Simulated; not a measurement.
# YN: the cost of one run

Program: an electronic-structure code. Level of theory: DFT PBE, scalar-relativistic, plane waves, PAW. These are calculated values, not measurements.

2 further runs of the same task are left out: 2 set aside as unsound or not needed.

## (1) The structure to begin with

Symmetry: P6_3mc, No. 186, hexagonal system. The conventional cell has a = 3.218 Å, b = 3.218 Å, c = 5.243 Å, α = 90.00°, β = 90.00°, γ = 120.00°. Ga (site symmetry 3m) has 4 N at 1.97 to 1.98 Å as nearest neighbours. N (site symmetry 3m) has 4 Ga at 1.97 to 1.98 Å as nearest neighbours.

Coordinates:

```cif
data_structure
_symmetry_space_group_name_H-M 'P6_3mc'
_symmetry_Int_Tables_number 186
_cell_length_a 3.2184
_cell_length_b 3.2184
_cell_length_c 5.2432
_cell_angle_alpha 90.000
_cell_angle_beta 90.000
_cell_angle_gamma 120.000
_cell_volume 47.03
loop_
_atom_site_label
_atom_site_type_symbol
_atom_site_symmetry_multiplicity
_atom_site_Wyckoff_symbol
_atom_site_fract_x
_atom_site_fract_y
_atom_site_fract_z
_atom_site_occupancy
Ga1 Ga 2 b 0.66667 0.33333 0.49913 1
N1 N 2 b 0.66667 0.33333 0.87587 1
```

It goes back to an entry of the Materials Project.

It is the result of an earlier relaxation at this level (volume 11.76 Å³/atom; gap on the mesh: 1.71 eV).

## (2) The substitution Ga → Y

The start of YN: fractional positions of relaxed GaN, cell scaled by 1.218, a guess from tabulated radii.

## (3) A first look at the start (YN)

The input, input.yaml:

```yaml
crystal:
  lattice:
    - [3.9206617312, 0.0, 0.0]
    - [-1.9603308656, 3.3953926588, 0.0]
    - [0.0, 0.0, 6.3872968489]
  atoms:
    - { symbol: "Y", position: [0.6666666667, 0.3333333333, 0.4991348631] }
    - { symbol: "Y", position: [0.3333333333, 0.6666666667, 0.9991348631] }
    - { symbol: "N", position: [0.6666666667, 0.3333333333, 0.8758651369] }
    - { symbol: "N", position: [0.3333333333, 0.6666666667, 0.3758651369] }
basis:
  ecutwfc: 420
kpoints:
  mp_grid: { grid: [6, 6, 4] }
hamiltonian:
  xc: pbe
scf:
  occupations: { method: gaussian, width: 0.1 }
output:
  forces: true
  stress: true
  eigenvalues: true
```

Launch:

```sh
dft run input.yaml --threads 1 --pin off --max-ram 2560MiB --backend cpu --events-out ev --progress --plain --runs-dir out
```

Q: Estimate wall time and peak memory on 1 thread of Arm Neoverse V1, shared host.

About 3.1 s, with a peak of 0.34 GiB.
